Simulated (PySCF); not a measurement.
# CH₅ClO₂Si: core binding energies at several levels of theory, part 2 of 3

PySCF 2.14.0. Atoms count from 0. The steps go on from the part before.

**6. Core holes by ΔSCF: PBE, X2C**

What the job is given:

```
{"job": {"kind": "xps", "xc": "PBE"}, "charge": 0, "multiplicity": 1}
O     -0.769708    -1.743662    -0.361200
Si    -0.175646    -0.213457    -0.552635
O     -1.437379     0.858855    -0.593979
C      0.879564     0.137171     0.962700
Cl     1.305111     1.885715     0.899021
H     -1.340980    -2.092719    -1.050900
H      0.657845    -0.104254    -1.784445
H     -1.196212     1.771431    -0.399793
H      0.326043    -0.040074     1.896232
H      1.815728    -0.436999     0.997275
```

Method: delta-SCF UKS PBE, pcX-2 on the ionised atom, pcseg-1 elsewhere, spin-free X2C.

Output:

```text
ground state, core basis on atom 0 (O), 134 functions
  cycle   1  E = -942.48575918  |g| = 1.11e+00
  cycle   2  E = -941.58529359  |g| = 2.38e+00
  cycle   3  E = -942.69822926  |g| = 1.77e-01
  cycle   4  E = -942.70433647  |g| = 1.06e-01
  cycle   5  E = -942.70670718  |g| = 3.62e-02
  cycle   6  E = -942.70699265  |g| = 1.02e-02
  cycle   7  E = -942.70701208  |g| = 2.85e-03
  cycle   8  E = -942.70701461  |g| = 1.32e-03
  cycle   9  E = -942.70701395  |g| = 2.11e-04
  E(ground) = -942.70706498 Eh
hole in O 1s of atom 0
  cycle   1  E = -922.13127103  |g| = 2.24e+00
  cycle   2  E = -919.06908824  |g| = 2.87e+00
  cycle   3  E = -922.49559012  |g| = 8.12e-01
  cycle   4  E = -922.87248019  |g| = 3.35e-01
  cycle   5  E = -922.92359724  |g| = 1.66e-01
  cycle   6  E = -922.93567038  |g| = 7.87e-02
  cycle   7  E = -922.93882929  |g| = 1.03e-02
  cycle   8  E = -922.93886186  |g| = 7.00e-03
  cycle   9  E = -922.93888042  |g| = 1.31e-03
  cycle  10  E = -922.93887980  |g| = 3.26e-04
  E(ion) = -922.93896922 Eh   <S^2> = 0.7562   hole on atom = 1.000   binding energy = 537.917 eV
ground state, core basis on atom 1 (Si), 145 functions
  cycle   1  E = -942.75740173  |g| = 2.75e-01
  cycle   2  E = -942.75656431  |g| = 1.00e-01
  cycle   3  E = -942.75507135  |g| = 1.30e-01
  cycle   4  E = -942.75811358  |g| = 2.40e-02
  cycle   5  E = -942.75821018  |g| = 3.06e-03
  cycle   6  E = -942.75821299  |g| = 1.20e-03
  cycle   7  E = -942.75821435  |g| = 1.89e-04
  E(ground) = -942.75858284 Eh
hole in Si 1s of atom 1
  cycle   1  E = -873.90042967  |g| = 4.42e+00
  cycle   2  E = -873.53717851  |g| = 2.51e+00
  cycle   3  E = -874.25840085  |g| = 1.17e+00
  cycle   4  E = -874.85058449  |g| = 5.48e-01
  cycle   5  E = -874.94045534  |g| = 2.49e-01
  cycle   6  E = -874.97029643  |g| = 3.31e-02
  cycle   7  E = -874.97073736  |g| = 1.51e-02
  cycle   8  E = -874.97083987  |g| = 6.91e-03
  cycle   9  E = -874.97085829  |g| = 1.52e-03
  cycle  10  E = -874.97085954  |g| = 5.21e-04
  cycle  11  E = -874.97085992  |g| = 2.02e-04
  E(ion) = -874.97124864 Eh   <S^2> = 0.7513   hole on atom = 1.000   binding energy = 1844.587 eV
hole in Si 2p of atom 1
  cycle   1  E = -938.49301336  |g| = 1.24e+00
  cycle   2  E = -938.13072559  |g| = 1.39e+00
  cycle   3  E = -938.71169788  |g| = 4.70e-01
  cycle   4  E = -938.79973710  |g| = 1.85e-01
  cycle   5  E = -938.81095806  |g| = 6.56e-02
  cycle   6  E = -938.81313252  |g| = 1.36e-02
  cycle   7  E = -938.81323287  |g| = 3.50e-03
  cycle   8  E = -938.81323629  |g| = 1.94e-03
  cycle   9  E = -938.81323806  |g| = 3.60e-04
  E(ion) = -938.81363791 Eh   <S^2> = 0.7516   hole on atom = 1.002   binding energy = 107.347 eV
  2p3/2 = 107.174 eV   2p1/2 = 107.800 eV
ground state, core basis on atom 3 (C), 134 functions
  cycle   1  E = -942.67820130  |g| = 8.12e-02
  cycle   2  E = -942.67742987  |g| = 7.24e-02
  cycle   3  E = -942.67809925  |g| = 4.77e-02
  cycle   4  E = -942.67856699  |g| = 6.53e-03
  cycle   5  E = -942.67857876  |g| = 1.34e-03
  cycle   6  E = -942.67857788  |g| = 6.14e-04
  cycle   7  E = -942.67857994  |g| = 6.09e-05
  E(ground) = -942.67823344 Eh
hole in C 1s of atom 3
  cycle   1  E = -931.41732024  |g| = 1.52e+00
  cycle   2  E = -928.35846912  |g| = 2.64e+00
  cycle   3  E = -931.53458556  |g| = 9.77e-01
  cycle   4  E = -931.90089200  |g| = 4.45e-01
  cycle   5  E = -931.97566782  |g| = 1.37e-01
  cycle   6  E = -931.98374474  |g| = 3.11e-02
  cycle   7  E = -931.98418692  |g| = 8.10e-03
  cycle   8  E = -931.98421638  |g| = 4.13e-03
  cycle   9  E = -931.98422445  |g| = 1.33e-03
  cycle  10  E = -931.98422573  |g| = 7.04e-04
  cycle  11  E = -931.98422468  |g| = 1.35e-04
  E(ion) = -931.98382920 Eh   <S^2> = 0.7640   hole on atom = 1.000   binding energy = 291.010 eV
ground state, core basis on atom 4 (Cl), 145 functions
  cycle   1  E = -942.86390439  |g| = 4.15e-01
  cycle   2  E = -942.86387614  |g| = 5.93e-02
  cycle   3  E = -942.86328441  |g| = 6.84e-02
  cycle   4  E = -942.86415399  |g| = 2.04e-02
  cycle   5  E = -942.86425325  |g| = 3.96e-03
  cycle   6  E = -942.86425671  |g| = 9.71e-04
  cycle   7  E = -942.86425655  |g| = 1.79e-04
  E(ground) = -942.86391238 Eh
hole in Cl 1s of atom 4
  cycle   1  E = -837.81516237  |g| = 5.56e+00
  cycle   2  E = -836.31221875  |g| = 2.78e+00
  cycle   3  E = -825.40618515  |g| = 3.90e+00
  cycle   4  E = -838.80481025  |g| = 7.82e-01
  cycle   5  E = -838.88057516  |g| = 6.38e-01
  cycle   6  E = -839.05659042  |g| = 1.34e-01
  cycle   7  E = -839.06438296  |g| = 6.60e-02
  cycle   8  E = -839.06563204  |g| = 3.63e-02
  cycle   9  E = -839.06613376  |g| = 7.97e-03
  cycle  10  E = -839.06615892  |g| = 2.86e-03
  cycle  11  E = -839.06616385  |g| = 2.86e-04
  E(ion) = -839.06583236 Eh   <S^2> = 0.7510   hole on atom = 1.000   binding energy = 2824.490 eV
hole in Cl 2p of atom 4
  cycle   1  E = -934.83238523  |g| = 1.67e+00
  cycle   2  E = -932.91191761  |g| = 1.97e+00
  cycle   3  E = -934.49459964  |g| = 1.31e+00
  cycle   4  E = -935.22919932  |g| = 3.20e-01
  cycle   5  E = -935.28125864  |g| = 1.54e-01
  cycle   6  E = -935.29076506  |g| = 5.58e-02
  cycle   7  E = -935.29194184  |g| = 2.82e-02
  cycle   8  E = -935.29223183  |g| = 8.04e-03
  cycle   9  E = -935.29225634  |g| = 2.06e-03
  cycle  10  E = -935.29225826  |g| = 2.93e-04
  E(ion) = -935.29191978 Eh   <S^2> = 0.7519   hole on atom = 1.001   binding energy = 206.044 eV
  2p3/2 = 205.289 eV   2p1/2 = 206.962 eV
```

Wall time 19 s (1 thread of Arm Neoverse V1, shared host); peak memory 0.52 GiB.

Binding energies by hole, beside the orbital energy of the ground state; the difference holds orbital relaxation and, for a density functional, its self-interaction error:

| hole | stands for | environment | ΔSCF (eV; 2p as the shell's mean) | −ε (eV) | ⟨S²⟩ |
| --- | --- | --- | --- | --- | --- |
| O1s on O0 | O0, O2 | oxygen bonded to Si, H | 537.92 | 510.9 | 0.756 |
| Si1s on Si1 | Si1 | silicon bonded to C, 2 O, H | 1844.59 | 1784.4 | 0.751 |
| Si2p on Si1 | Si1 | silicon bonded to C, 2 O, H | 107.38 | 94.8 | 0.752 |
| C1s on C3 | C3 | sp3 CH2 bonded to Cl and Si | 291.01 | 270.6 | 0.764 |
| Cl1s on Cl4 | Cl4 | chlorine bonded to C | 2824.49 | 2748.6 | 0.751 |
| Cl2p on Cl4 | Cl4 | chlorine bonded to C | 205.85 | 190.3 | 0.752 |

Each hole run stands for the others of its class of like atoms.

With the spin-orbit splitting: Si1 2p3/2 107.17, 2p1/2 107.80 eV; Cl4 2p3/2 205.29, 2p1/2 206.96 eV. The table gives each 2p level as the mean over the whole 2p shell (two parts 2p3/2, one part 2p1/2), which differs a little from the single hole in the log.

**7. X-ray photoelectron lines: HF, X2C**

The job, as its differences from that of step 6:

```diff
@@ -1,2 +1,2 @@
-{"job": {"kind": "xps", "xc": "PBE"}, "charge": 0, "multiplicity": 1}
+{"job": {"kind": "xps", "xc": "HF"}, "charge": 0, "multiplicity": 1}
 O     -0.769708    -1.743662    -0.361200
```

Level: delta-SCF UKS HF, pcX-2 on the ionised atom, pcseg-1 elsewhere, spin-free X2C.

Output:

```text
ground state, core basis on atom 0 (O), 134 functions
  cycle   1  E = -940.78349193  |g| = 7.26e-01
  cycle   2  E = -940.86916950  |g| = 4.41e-01
  cycle   3  E = -940.90545507  |g| = 5.42e-02
  cycle   4  E = -940.90644811  |g| = 1.15e-02
  cycle   5  E = -940.90649954  |g| = 4.01e-03
  cycle   6  E = -940.90650499  |g| = 9.84e-04
  cycle   7  E = -940.90650565  |g| = 2.82e-04
  E(ground) = -940.90650565 Eh
hole in O 1s of atom 0
  cycle   1  E = -920.32184809  |g| = 2.20e+00
  cycle   2  E = -920.85767953  |g| = 1.12e+00
  cycle   3  E = -921.11721056  |g| = 9.62e-02
  cycle   4  E = -921.11980410  |g| = 2.02e-02
  cycle   5  E = -921.12013626  |g| = 1.13e-02
  cycle   6  E = -921.12024740  |g| = 4.78e-03
  cycle   7  E = -921.12027027  |g| = 1.32e-03
  cycle   8  E = -921.12027241  |g| = 4.73e-04
  E(ion) = -921.12027241 Eh   <S^2> = 0.7675   hole on atom = 1.000   binding energy = 538.411 eV
ground state, core basis on atom 1 (Si), 145 functions
  cycle   1  E = -940.95857847  |g| = 8.56e-02
  cycle   2  E = -940.95910603  |g| = 2.55e-02
  cycle   3  E = -940.95919830  |g| = 1.08e-02
  cycle   4  E = -940.95922041  |g| = 1.12e-03
  cycle   5  E = -940.95922094  |g| = 3.73e-04
  E(ground) = -940.95922094 Eh
hole in Si 1s of atom 1
  cycle   1  E = -871.97152749  |g| = 4.32e+00
  cycle   2  E = -872.89130954  |g| = 1.01e+00
  cycle   3  E = -872.99485660  |g| = 1.34e-01
  cycle   4  E = -873.00029748  |g| = 5.31e-02
  cycle   5  E = -873.00140110  |g| = 8.89e-03
  cycle   6  E = -873.00146720  |g| = 3.42e-03
  cycle   7  E = -873.00148481  |g| = 1.38e-03
  cycle   8  E = -873.00148881  |g| = 5.89e-04
  cycle   9  E = -873.00148955  |g| = 2.87e-04
  E(ion) = -873.00148955 Eh   <S^2> = 0.7538   hole on atom = 1.000   binding energy = 1849.224 eV
hole in Si 2p of atom 1
  cycle   1  E = -936.68943609  |g| = 1.21e+00
  cycle   2  E = -936.95577740  |g| = 4.19e-01
  cycle   3  E = -936.99289764  |g| = 6.23e-02
  cycle   4  E = -936.99439343  |g| = 2.59e-02
  cycle   5  E = -936.99476402  |g| = 7.67e-03
  cycle   6  E = -936.99483994  |g| = 3.61e-03
  cycle   7  E = -936.99486645  |g| = 1.49e-03
  cycle   8  E = -936.99487191  |g| = 5.22e-04
  cycle   9  E = -936.99487248  |g| = 2.16e-04
  E(ion) = -936.99487248 Eh   <S^2> = 0.7586   hole on atom = 1.002   binding energy = 107.875 eV
  2p3/2 = 107.694 eV   2p1/2 = 108.290 eV
ground state, core basis on atom 3 (C), 134 functions
  cycle   1  E = -940.87680497  |g| = 3.43e-02
  cycle   2  E = -940.87700214  |g| = 8.91e-03
  cycle   3  E = -940.87701992  |g| = 4.46e-03
  cycle   4  E = -940.87702462  |g| = 6.83e-04
  cycle   5  E = -940.87702488  |g| = 2.61e-04
  E(ground) = -940.87702488 Eh
hole in C 1s of atom 3
  cycle   1  E = -929.58417660  |g| = 1.49e+00
  cycle   2  E = -929.87142650  |g| = 8.87e-01
  cycle   3  E = -930.14047725  |g| = 1.35e-01
  cycle   4  E = -930.14893342  |g| = 2.81e-02
  cycle   5  E = -930.14973371  |g| = 1.78e-02
  cycle   6  E = -930.15029164  |g| = 1.24e-02
  cycle   7  E = -930.15077741  |g| = 6.66e-03
  cycle   8  E = -930.15097318  |g| = 3.12e-03
  cycle   9  E = -930.15101209  |g| = 1.68e-03
  cycle  10  E = -930.15102215  |g| = 8.30e-04
  cycle  11  E = -930.15102392  |g| = 2.93e-04
  E(ion) = -930.15102392 Eh   <S^2> = 0.8169   hole on atom = 1.000   binding energy = 291.869 eV
ground state, core basis on atom 4 (Cl), 145 functions
  cycle   1  E = -941.05732670  |g| = 1.17e-01
  cycle   2  E = -941.05754347  |g| = 1.23e-02
  cycle   3  E = -941.05755866  |g| = 4.15e-03
  cycle   4  E = -941.05756221  |g| = 1.10e-03
  cycle   5  E = -941.05756269  |g| = 3.81e-04
  E(ground) = -941.05756269 Eh
hole in Cl 1s of atom 4
  cycle   1  E = -835.84484534  |g| = 5.42e+00
  cycle   2  E = -836.93856412  |g| = 1.15e+00
  cycle   3  E = -837.05873419  |g| = 1.15e-01
  cycle   4  E = -837.06182740  |g| = 2.25e-02
  cycle   5  E = -837.06204765  |g| = 5.81e-03
  cycle   6  E = -837.06207728  |g| = 2.32e-03
  cycle   7  E = -837.06208434  |g| = 9.73e-04
  cycle   8  E = -837.06208577  |g| = 4.94e-04
  E(ion) = -837.06208577 Eh   <S^2> = 0.7529   hole on atom = 1.000   binding energy = 2829.861 eV
hole in Cl 2p of atom 4
  cycle   1  E = -933.02691144  |g| = 1.63e+00
  cycle   2  E = -933.42522800  |g| = 5.63e-01
  cycle   3  E = -933.47589954  |g| = 3.51e-02
  cycle   4  E = -933.47675492  |g| = 1.60e-02
  cycle   5  E = -933.47697189  |g| = 7.79e-03
  cycle   6  E = -933.47706773  |g| = 3.68e-03
  cycle   7  E = -933.47709588  |g| = 1.72e-03
  cycle   8  E = -933.47710268  |g| = 8.50e-04
  cycle   9  E = -933.47710410  |g| = 3.04e-04
  E(ion) = -933.47710410 Eh   <S^2> = 0.7640   hole on atom = 1.001   binding energy = 206.275 eV
  2p3/2 = 205.713 eV   2p1/2 = 207.319 eV
```

Run time: 22 s. Hardware: 1 thread of Arm Neoverse V1, shared host; peak memory 0.51 GiB.

The holes in one table. −ε is the ground-state orbital energy:

| hole | stands for | environment | ΔSCF (eV; 2p as the shell's mean) | −ε (eV) | ⟨S²⟩ |
| --- | --- | --- | --- | --- | --- |
| O1s on O0 | O0, O2 | oxygen bonded to Si, H | 538.41 | 560.1 | 0.768 |
| Si1s on Si1 | Si1 | silicon bonded to C, 2 O, H | 1849.22 | 1877.2 | 0.754 |
| Si2p on Si1 | Si1 | silicon bonded to C, 2 O, H | 107.89 | 116.2 | 0.759 |
| C1s on C3 | C3 | sp3 CH2 bonded to Cl and Si | 291.87 | 307.3 | 0.817 |
| Cl1s on Cl4 | Cl4 | chlorine bonded to C | 2829.86 | 2863.0 | 0.753 |
| Cl2p on Cl4 | Cl4 | chlorine bonded to C | 206.25 | 218.5 | 0.764 |

Each hole run stands for the others of its class of like atoms.

With the spin-orbit splitting: Si1 2p3/2 107.69, 2p1/2 108.29 eV; Cl4 2p3/2 205.71, 2p1/2 207.32 eV. The table gives each 2p level as the mean over the whole 2p shell (two parts 2p3/2, one part 2p1/2), which differs a little from the single hole in the log.

**8. Core-electron binding energies: SCAN, X2C**

The job, as its differences from that of step 7:

```diff
@@ -1,2 +1,2 @@
-{"job": {"kind": "xps", "xc": "HF"}, "charge": 0, "multiplicity": 1}
+{"job": {"kind": "xps", "basis": "pcX-1"}, "charge": 0, "multiplicity": 1}
 O     -0.769708    -1.743662    -0.361200
```

Method: delta-SCF UKS SCAN, pcX-1 on the ionised atom, pcseg-1 elsewhere, spin-free X2C.

Output:

```text
ground state, core basis on atom 0 (O), 113 functions
  cycle   1  E = -942.98981877  |g| = 1.01e+00
  cycle   2  E = -942.54555709  |g| = 1.83e+00
  cycle   3  E = -943.16881431  |g| = 1.31e-01
  cycle   4  E = -943.17243073  |g| = 5.60e-02
  cycle   5  E = -943.17313278  |g| = 2.08e-02
  cycle   6  E = -943.17322564  |g| = 5.86e-03
  cycle   7  E = -943.17323269  |g| = 2.14e-03
  cycle   8  E = -943.17323282  |g| = 8.57e-04
  cycle   9  E = -943.17323419  |g| = 1.53e-04
  E(ground) = -943.21404168 Eh
hole in O 1s of atom 0
  cycle   1  E = -922.56645492  |g| = 2.21e+00
  cycle   2  E = -920.00883432  |g| = 2.57e+00
  cycle   3  E = -922.96821913  |g| = 7.86e-01
  cycle   4  E = -923.33209818  |g| = 2.34e-01
  cycle   5  E = -923.35113580  |g| = 1.34e-01
  cycle   6  E = -923.36016165  |g| = 5.30e-02
  cycle   7  E = -923.36164734  |g| = 7.17e-03
  cycle   8  E = -923.36166651  |g| = 4.49e-03
  cycle   9  E = -923.36167243  |g| = 1.29e-03
  cycle  10  E = -923.36167366  |g| = 3.05e-04
  E(ion) = -923.40321956 Eh   <S^2> = 0.7608   hole on atom = 1.000   binding energy = 539.080 eV
ground state, core basis on atom 1 (Si), 125 functions
  cycle   1  E = -943.27156058  |g| = 1.84e-01
  cycle   2  E = -943.27154177  |g| = 4.55e-02
  cycle   3  E = -943.27134401  |g| = 4.86e-02
  cycle   4  E = -943.27174013  |g| = 1.22e-02
  cycle   5  E = -943.27176414  |g| = 9.55e-04
  cycle   6  E = -943.27176597  |g| = 2.53e-04
  E(ground) = -943.27411664 Eh
hole in Si 1s of atom 1
  cycle   1  E = -874.30108137  |g| = 4.35e+00
  cycle   2  E = -874.43741559  |g| = 2.12e+00
  cycle   3  E = -874.94471117  |g| = 8.95e-01
  cycle   4  E = -875.28387457  |g| = 3.83e-01
  cycle   5  E = -875.33240830  |g| = 1.31e-01
  cycle   6  E = -875.34049991  |g| = 2.02e-02
  cycle   7  E = -875.34065485  |g| = 1.00e-02
  cycle   8  E = -875.34069399  |g| = 5.21e-03
  cycle   9  E = -875.34070467  |g| = 1.51e-03
  cycle  10  E = -875.34070598  |g| = 1.82e-04
  E(ion) = -875.35061684 Eh   <S^2> = 0.7520   hole on atom = 1.000   binding energy = 1848.293 eV
hole in Si 2p of atom 1
  cycle   1  E = -938.96354598  |g| = 1.23e+00
  cycle   2  E = -938.84372706  |g| = 1.11e+00
  cycle   3  E = -939.20967053  |g| = 3.77e-01
  cycle   4  E = -939.26782752  |g| = 1.31e-01
  cycle   5  E = -939.27361857  |g| = 4.16e-02
  cycle   6  E = -939.27447916  |g| = 7.68e-03
  cycle   7  E = -939.27450720  |g| = 4.09e-03
  cycle   8  E = -939.27451095  |g| = 2.23e-03
  cycle   9  E = -939.27451355  |g| = 2.87e-04
  E(ion) = -939.28701595 Eh   <S^2> = 0.7518   hole on atom = 1.003   binding energy = 108.495 eV
  2p3/2 = 108.327 eV   2p1/2 = 108.951 eV
ground state, core basis on atom 3 (C), 113 functions
  cycle   1  E = -943.17004600  |g| = 5.03e-02
  cycle   2  E = -943.16978445  |g| = 5.91e-02
  cycle   3  E = -943.17058409  |g| = 1.16e-02
  cycle   4  E = -943.17061568  |g| = 3.39e-03
  cycle   5  E = -943.17061797  |g| = 8.91e-04
  cycle   6  E = -943.17061878  |g| = 3.26e-04
  E(ground) = -943.21420765 Eh
hole in C 1s of atom 3
  cycle   1  E = -931.87499596  |g| = 1.50e+00
  cycle   2  E = -929.41461067  |g| = 2.37e+00
  cycle   3  E = -932.10053261  |g| = 8.50e-01
  cycle   4  E = -932.38773139  |g| = 3.68e-01
  cycle   5  E = -932.43902805  |g| = 1.20e-01
  cycle   6  E = -932.44465559  |g| = 3.10e-02
  cycle   7  E = -932.44508343  |g| = 8.83e-03
  cycle   8  E = -932.44512855  |g| = 5.31e-03
  cycle   9  E = -932.44514589  |g| = 2.51e-03
  cycle  10  E = -932.44515170  |g| = 1.35e-03
  cycle  11  E = -932.44515520  |g| = 4.01e-04
  E(ion) = -932.48432147 Eh   <S^2> = 0.7777   hole on atom = 1.000   binding energy = 291.975 eV
ground state, core basis on atom 4 (Cl), 125 functions
  cycle   1  E = -943.34995823  |g| = 3.16e-01
  cycle   2  E = -943.34993183  |g| = 4.75e-02
  cycle   3  E = -943.34956905  |g| = 5.34e-02
  cycle   4  E = -943.35028526  |g| = 1.22e-02
  cycle   5  E = -943.35031215  |g| = 2.65e-03
  cycle   6  E = -943.35031140  |g| = 6.01e-04
  cycle   7  E = -943.35031261  |g| = 1.33e-04
  E(ground) = -943.38083304 Eh
hole in Cl 1s of atom 4
  cycle   1  E = -838.14567926  |g| = 5.47e+00
  cycle   2  E = -837.09660551  |g| = 2.47e+00
  cycle   3  E = -829.52042819  |g| = 3.61e+00
  cycle   4  E = -839.06951247  |g| = 8.36e-01
  cycle   5  E = -839.28542371  |g| = 4.29e-01
  cycle   6  E = -839.36928556  |g| = 1.47e-01
  cycle   7  E = -839.37990819  |g| = 4.38e-02
  cycle   8  E = -839.38053533  |g| = 2.31e-02
  cycle   9  E = -839.38076304  |g| = 3.87e-03
  cycle  10  E = -839.38076748  |g| = 8.69e-04
  cycle  11  E = -839.38076976  |g| = 4.98e-04
  E(ion) = -839.41882011 Eh   <S^2> = 0.7526   hole on atom = 1.000   binding energy = 2828.950 eV
hole in Cl 2p of atom 4
  cycle   1  E = -935.27932601  |g| = 1.70e+00
  cycle   2  E = -933.74597943  |g| = 1.75e+00
  cycle   3  E = -934.96798259  |g| = 1.27e+00
  cycle   4  E = -935.67032690  |g| = 3.27e-01
  cycle   5  E = -935.72650797  |g| = 1.24e-01
  cycle   6  E = -935.73283883  |g| = 4.09e-02
  cycle   7  E = -935.73339020  |g| = 2.33e-02
  cycle   8  E = -935.73359292  |g| = 4.65e-03
  cycle   9  E = -935.73360268  |g| = 1.22e-03
  cycle  10  E = -935.73360191  |g| = 6.26e-04
  cycle  11  E = -935.73360348  |g| = 7.45e-05
  E(ion) = -935.77230849 Eh   <S^2> = 0.7516   hole on atom = 1.001   binding energy = 207.038 eV
  2p3/2 = 206.427 eV   2p1/2 = 208.070 eV
```

Run time: 25 s. Hardware: 1 thread of Arm Neoverse V1, shared host; peak memory 0.51 GiB.

Binding energies by hole, beside the orbital energy of the ground state; the difference holds orbital relaxation and, for a density functional, its self-interaction error:

| hole | stands for | environment | ΔSCF (eV; 2p as the shell's mean) | −ε (eV) | ⟨S²⟩ |
| --- | --- | --- | --- | --- | --- |
| O1s on O0 | O0, O2 | oxygen bonded to Si, H | 539.08 | 516.7 | 0.761 |
| Si1s on Si1 | Si1 | silicon bonded to C, 2 O, H | 1848.29 | 1794.6 | 0.752 |
| Si2p on Si1 | Si1 | silicon bonded to C, 2 O, H | 108.53 | 97.3 | 0.752 |
| C1s on C3 | C3 | sp3 CH2 bonded to Cl and Si | 291.98 | 275.0 | 0.778 |
| Cl1s on Cl4 | Cl4 | chlorine bonded to C | 2828.95 | 2763.8 | 0.753 |
| Cl2p on Cl4 | Cl4 | chlorine bonded to C | 206.97 | 193.6 | 0.752 |

Each hole run stands for the others of its class of like atoms.

With the spin-orbit splitting: Si1 2p3/2 108.33, 2p1/2 108.95 eV; Cl4 2p3/2 206.43, 2p1/2 208.07 eV. The table gives each 2p level as the mean over the whole 2p shell (two parts 2p3/2, one part 2p1/2), which differs a little from the single hole in the log.

(Part 2 of 3 ends here.)
